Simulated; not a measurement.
# ThSi₂ with one Th vacancy: a line through a two-coordinate scan

How does the energy of ThSi₂ with one Th vacancy (8 atoms in the cell) vary with path of Th1 from its site (0) to the vacancy (1), 4.093 Å, at shift of Th1 across the path, along [1 -1 0] = −0.350 Å?

Program: an electronic-structure code. Level of theory: DFT PBEsol, scalar-relativistic, plane waves, PAW. These are calculated values, not measurements.

2 further runs of the same task are left out: 2 set aside as unsound or not needed.

### Step 1. The system as given

Symmetry: P6/mmm, No. 191, hexagonal system. The conventional cell has a = 4.093 Å, b = 4.093 Å, c = 4.117 Å, α = 90.00°, β = 90.00°, γ = 120.00°. Th (site symmetry 6/mmm) is surrounded by 12 Si at 3.13 Å. Around Si (site symmetry -6m2) lie 3 Si at 2.36 Å and 6 Th at 3.13 Å.

Coordinates:

```cif
data_structure
_symmetry_space_group_name_H-M 'P 1'
_symmetry_Int_Tables_number 1
_cell_length_a 4.0926
_cell_length_b 4.0926
_cell_length_c 4.1174
_cell_angle_alpha 90.000
_cell_angle_beta 90.000
_cell_angle_gamma 120.000
_cell_volume 59.73
loop_
_atom_site_label
_atom_site_type_symbol
_atom_site_fract_x
_atom_site_fract_y
_atom_site_fract_z
_atom_site_occupancy
Th1 Th 0.00000 0.00000 0.00000 1
Si1 Si 0.33333 0.66667 0.50000 1
Si2 Si 0.66667 0.33333 0.50000 1
```

It is the result of an earlier relaxation at this level (volume 19.91 Å³/atom; gap on the mesh: none (metal)).

### Step 2. Plan of the line

Atoms count from 1 in the order of the input.

An atom moved over a plane that holds its own site and a neighbouring vacancy.

- path of Th1 from its site (0) to the vacancy (1), 4.093 Å: 11 values from −0.125 to 1.125
- shift of Th1 across the path, along [1 -1 0]: 9 values from −0.700 to 0.700 Å

Nothing else is relaxed (all other atoms held at the sites of the perfect crystal). Points are written as (first, second).

### Step 3. Grid point (0.000, −0.350 Å)

File input.yaml:

```yaml
crystal:
  lattice:
    - [2.0463132402, 3.5443185001, -4.1174272388]
    - [2.0463132401, -3.5443185001, -4.1174272388]
    - [-4.0926264803, 0.0, -4.1174272388]
  atoms:
    - { symbol: Th, position: [0.3333333333, 0.2839585382, 0.3827081285] }
    - { symbol: Th, position: [0.0, 1.0, 0.0] }
    - { symbol: Si, position: [0.8333333333, 0.1666666667, 0.5] }
    - { symbol: Si, position: [0.5, 0.8333333333, 0.1666666667] }
    - { symbol: Si, position: [0.1666666667, 0.5, 0.8333333333] }
    - { symbol: Si, position: [0.8333333333, 0.5, 0.1666666667] }
    - { symbol: Si, position: [0.5, 0.1666666667, 0.8333333333] }
    - { symbol: Si, position: [0.1666666667, 0.8333333333, 0.5] }
basis:
  ecutwfc: 420
kpoints:
  mp_grid: { grid: [6, 6, 6] }
hamiltonian:
  xc: pbesol
scf:
  occupations: { method: gaussian, width: 0.15 }
output:
  forces: true
  stress: true
  eigenvalues: true
  write_density: true
  write_potential: true
  elf: true
  volumetric_format: npy
```

Run with:

```bash
dft run input.yaml --threads 4 --pin off --max-ram 10240MiB --backend cpu --events-out ev --progress --plain --runs-dir out
```

The program printed, cut to the lines that bear on the results:

```text
Warning: RAYON_NUM_THREADS=4 ignored (pool sized by the plan → 4); use --threads N
[...]
Pseudopotentials: kind: paw
Pseudopotential: Th, paw, valence charge 12, recommended cutoff 420 eV (normal), Th.paw
Pseudopotential: Si, paw, valence charge 4, recommended cutoff 420 eV (normal), Si.paw
Functional definition: PBEsol
[...]
Crystal: 8 atoms, lattice volume = 179.177 Å³
Basis set: ecut = 420 eV, 3517 PW (Γ), exchange–correlation on 80×80×80 points (8 copies of the dense FFT grid, shifted against one another)
Bands: 32, of which v1, the nominal top of the filled ones, is band 24 counted from 1 (23 counted from 0)
Symmetry: 1 space group operations
Space group: P1 (ITA 1), of the structure as read, at distance tolerance 5.6e-5 Å
k-points: 112 of 216 (time reversal used)
[...]
SCF iter   1: F=—  HF=-29842.820713 eV  |F-HF|=—  |Δ(HF+E_count)|=         —  Δρ=4.99e-3  dr2=7.85e-2  ethr=1.77e-3  ⟨swp⟩=7.8  Hψ=20279  notcnv=0
[...]
SCF iter   7: F=-29842.808466 eV  HF=-29842.808466 eV  |F-HF|=4.80e-8  |Δ(HF+E_count)|=   4.36e-7  Δρ=5.97e-6  dr2=8.85e-8  ethr=2.08e-10  ⟨swp⟩=20.7  Hψ=36350  notcnv=0
[...]
SCF converged after 7 iterations
Free energy (F): -29842.808466 eV
[...]
E sigma→0 (E₀):  -29842.778115 eV
Entropy (-TS):   -0.060703 eV (-7.588 meV/atom)
Fermi energy:    9.883080 eV
[...]
--- Forces (eV/Å), atoms counted from 1 ---
  atom   1  Th     2.19181940    -1.29066674     0.11644662
  atom   2  Th    -0.35734681     0.19945740    -0.13098202
  atom   3  Si    -0.11286591     0.05340330    -0.05979494
  atom   4  Si    -0.18445282     0.34609045     0.19920354
  atom   5  Si    -0.40736094    -0.05599252    -0.12993991
  atom   6  Si    -0.08476000     0.07105916     0.05247236
  atom   7  Si    -0.60222693     0.22164391    -0.47907481
  atom   8  Si    -0.44278283     0.45498568     0.43166700
[...]
--- Stress (GPa, compression-positive) ---
       -1.108620      -0.362959      -0.046697
       -0.362959      -1.390994      -0.055113
       -0.046697      -0.055113       0.322005
  P = ⅓ Tr σ = -0.7259 GPa (-7.259 kbar)
--- Band table (eV; the first three rows and the last of 112) ---
[...]
```

Run time: 21 s. Hardware: 4 threads of Arm Neoverse V2, shared host; peak memory 0.8 GiB.

Density in a lattice plane of the grid's cell (edges 5.81 and 5.81 Å, at 0.167 of the third edge), which holds Si.

Ten even steps from '0' (0.04 e/Å³) to '9' (1.59 e/Å³):
```
653110011111222110012356
543110111210012211001245
332110112210001211101123
111100112210001221100011
000000011222112222111000
000000001122222222211110
100000011111222222222211
110001112111111222211221
111112344432111122100122
211123678763211122100012
211124799986311112210012
111114799997421111221112
111112579997421011122221
100001356775311000111111
000000123333210000001110
000000001111100000000000
100000000000000000001111
210000000000000000001222
421100000111110000012344
642100001111111100012456
```
Columns run along the first of these edges and rows up along the second, over one cell in 24 and 20 even steps from the bottom left corner. Atoms in the plane (fractional): Si at (0.83, 0.50), Si at (0.50, 0.83).

ELF in the same plane.

Ten even steps from '0' (0.13) to '9' (0.84):
```
985100245544579973114789
875200356421137985202478
653101367522434797410135
221001478852323798631001
000001368985346899764311
210000135898889999988764
642000012357889999988898
852000122223468999754799
862013577642135897422368
862115899985213787336336
752026899998522588632125
652015898899831379864335
542014799999841157887666
432102578998731025677655
222111135565310012333322
011111000111000000110000
000111100000000000000000
310001122222232200002343
642001233455666420014677
874100235667888741025899
```
Columns run along the first of these edges and rows up along the second, over one cell in 24 and 20 even steps from the bottom left corner. Atoms in the plane (fractional): Si at (0.83, 0.50), Si at (0.50, 0.83).

Both are smooth fields of the valence electrons: close to the nuclei they are not physical.

Outside the cores ELF peaks at 0.87 on the Si–Si line, 1.2 Å from Si; 0.85 beside Si, off the lines to its neighbours, 1.0 Å from Si.

### Step 4. Grid point (0.125, −0.350 Å)

Edit input.yaml of step 3 so:

```diff
@@ -6,3 +6,3 @@
   atoms:
-    - { symbol: Th, position: [0.3333333333, 0.2839585382, 0.3827081285] }
+    - { symbol: Th, position: [0.25, 0.3256252048, 0.4243747952] }
     - { symbol: Th, position: [0.0, 1.0, 0.0] }
```

Run with:

```bash
dft run input.yaml --threads 4 --pin off --max-ram 10240MiB --backend cpu --events-out ev --progress --plain --runs-dir out
```

The program printed, cut to the lines that bear on the results:

```text
Warning: RAYON_NUM_THREADS=4 ignored (pool sized by the plan → 4); use --threads N
[...]
Pseudopotentials: kind: paw
Pseudopotential: Th, paw, valence charge 12, recommended cutoff 420 eV (normal), Th.paw
Pseudopotential: Si, paw, valence charge 4, recommended cutoff 420 eV (normal), Si.paw
Functional definition: PBEsol
[...]
Crystal: 8 atoms, lattice volume = 179.177 Å³
Basis set: ecut = 420 eV, 3517 PW (Γ), exchange–correlation on 80×80×80 points (8 copies of the dense FFT grid, shifted against one another)
Bands: 32, of which v1, the nominal top of the filled ones, is band 24 counted from 1 (23 counted from 0)
Symmetry: 1 space group operations
Space group: P1 (ITA 1), of the structure as read, at distance tolerance 5.6e-5 Å
k-points: 112 of 216 (time reversal used)
[...]
SCF converged after 7 iterations
Free energy (F): -29841.821130 eV
[...]
E sigma→0 (E₀):  -29841.791588 eV
Entropy (-TS):   -0.059085 eV (-7.386 meV/atom)
Fermi energy:    9.841180 eV
[...]
--- Forces (eV/Å), atoms counted from 1 ---
  atom   1  Th     4.35889290     2.08892246     0.15018497
  atom   2  Th    -0.73861597    -0.26793348    -0.19885121
  atom   3  Si    -1.04134224    -0.87861318     1.22910015
  atom   4  Si    -0.12110676    -0.10675125     0.07051566
  atom   5  Si    -1.32086939    -0.56822266    -1.30180244
  atom   6  Si    -0.19561167    -0.51747388     0.27907088
  atom   7  Si    -0.72740647     0.22714555    -0.25419154
  atom   8  Si    -0.21394052     0.02291567     0.02600447
[...]
--- Stress (GPa, compression-positive) ---
        1.792288       0.790374      -0.159198
        0.790374      -0.109294       0.003548
       -0.159198       0.003547       4.411635
  P = ⅓ Tr σ = 2.0315 GPa (20.315 kbar)
--- Band table (eV; the first three rows and the last of 112) ---
[...]
```

It took 22 s on 4 threads of Arm Neoverse V2, shared host; peak memory 0.8 GiB.

Density in a lattice plane of the grid's cell (edges 5.81 and 5.81 Å, at 0.167 of the third edge), which holds Si.

Ten even steps from ' ' (0.04 e/Å³) to '@' (1.24 e/Å³):
```
%%**==::........::::::::::::::::........::++##%%
##**==::......::::::........::::::........--++**
====--::......::::::..      ::::::..........--==
::::..........::::--::..    ..----::............
................::::--::..::::----::::..........
......  ..........::::--------------::::::......
......................::::::------------::::::::
::......::------::..........::::------::::----::
--::::::==++****==--..........::----::..  ..----
--::::--++##@@@@##==::..    ....::::..      ::--
--::::--==##@@@@%%**--..      ....::::..  ..::--
::::::::--++##%%%%**--..        ..::::::::::::--
::......::--==++++==::..          ....::::::::::
............::::::::....            ......::::..
..          ........                  ..........
..                                      ........
....                                    ........
::....                                ..::::----
++--::..        ............          ..::==****
##++--....    ......::::::::....    ....--++##%%
```
Columns run along the first of these edges and rows up along the second, over one cell in 24 and 20 even steps from the bottom left corner. Atoms in the plane (fractional): Si at (0.83, 0.50), Si at (0.50, 0.83).

ELF in the same plane.

Values, 12 rows by 12 columns:
```
0.76 0.50 0.16 0.35 0.60 0.34 0.34 0.71 0.75 0.27 0.33 0.69
0.49 0.34 0.21 0.46 0.74 0.36 0.58 0.42 0.79 0.47 0.15 0.31
0.23 0.18 0.19 0.39 0.73 0.71 0.40 0.59 0.82 0.67 0.43 0.28
0.52 0.20 0.14 0.20 0.34 0.66 0.76 0.83 0.86 0.79 0.74 0.76
0.70 0.26 0.32 0.55 0.43 0.26 0.45 0.72 0.83 0.56 0.37 0.74
0.66 0.28 0.49 0.79 0.74 0.37 0.15 0.52 0.78 0.39 0.58 0.36
0.59 0.27 0.40 0.76 0.79 0.56 0.14 0.32 0.74 0.68 0.34 0.38
0.55 0.31 0.23 0.50 0.61 0.44 0.15 0.20 0.55 0.72 0.69 0.62
0.34 0.31 0.20 0.17 0.17 0.14 0.12 0.16 0.26 0.36 0.37 0.35
0.16 0.19 0.23 0.17 0.13 0.15 0.20 0.19 0.13 0.12 0.15 0.16
0.46 0.22 0.16 0.24 0.31 0.41 0.49 0.42 0.18 0.12 0.36 0.54
0.75 0.43 0.13 0.27 0.48 0.58 0.71 0.74 0.45 0.17 0.54 0.79
```
Columns run along the first of these edges and rows up along the second, over one cell in 12 and 12 even steps from the bottom left corner. Atoms in the plane (fractional): Si at (0.83, 0.50), Si at (0.50, 0.83).

Both are smooth fields of the valence electrons: close to the nuclei they are not physical.

Outside the cores ELF peaks at 0.88 on the Si–Si line, 1.2 Å from Si; 0.86 beside Si, off the lines to its neighbours, 1.0 Å from Si.

(Part 1 of 2 ends here.)
